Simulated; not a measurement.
# Sn: the cost of one run

Program: an electronic-structure code. Level of theory: DFT PBEsol, scalar-relativistic, plane waves, PAW. These are calculated values, not measurements.

**1. The structure to begin with**

It takes space group R-3m (No. 166, trigonal). The conventional cell has a = 3.936 Å, b = 3.936 Å, c = 7.625 Å, α = 90.00°, β = 90.00°, γ = 120.00°. Sn (site symmetry -3m) has 6 Sn at 3.41 Å as nearest neighbours.

Coordinates:

```cif
data_structure
_symmetry_space_group_name_H-M 'P 1'
_symmetry_Int_Tables_number 1
_cell_length_a 3.4095
_cell_length_b 3.4095
_cell_length_c 3.4095
_cell_angle_alpha 70.517
_cell_angle_beta 70.517
_cell_angle_gamma 70.517
_cell_volume 34.11
loop_
_atom_site_label
_atom_site_type_symbol
_atom_site_fract_x
_atom_site_fract_y
_atom_site_fract_z
_atom_site_occupancy
Sn1 Sn 0.00000 0.00000 0.00000 1
```

This is candidate A: alpha-mercury type (R-3m, No. 166).

(A quick probe on a coarse mesh, which set the mesh and smearing, is not shown.)

**3. Rough relaxation on the coarse mesh (candidate A)**

input.yaml

```yaml
crystal:
  lattice:
    - [1.9681961027, 1.1363385497, 2.5415889804]
    - [-1.9681961027, 1.1363385497, 2.5415889804]
    - [0.0, -2.2726770993, 2.5415889804]
  atoms:
    - { symbol: Sn, position: [0.0, 0.0, 0.0] }
basis:
  ecutwfc: 420
kpoints:
  mp_grid: { grid: [6, 6, 6] }
hamiltonian:
  xc: pbesol
scf:
  occupations: { method: gaussian, width: 0.1 }
  lower_state_search: "off"
output:
  forces: true
  stress: true
  eigenvalues: true
relax:
  adjacent_minimum: "off"
  f_tol: 0.04
  max_steps: 70
  cell: { stress_tol: 0.4 }
```

**Question.** How long does this run take on 1 thread of an x86-64 CPU, shared host, and how much memory does it need?

About 4.3 s, with a peak of 0.42 GiB.
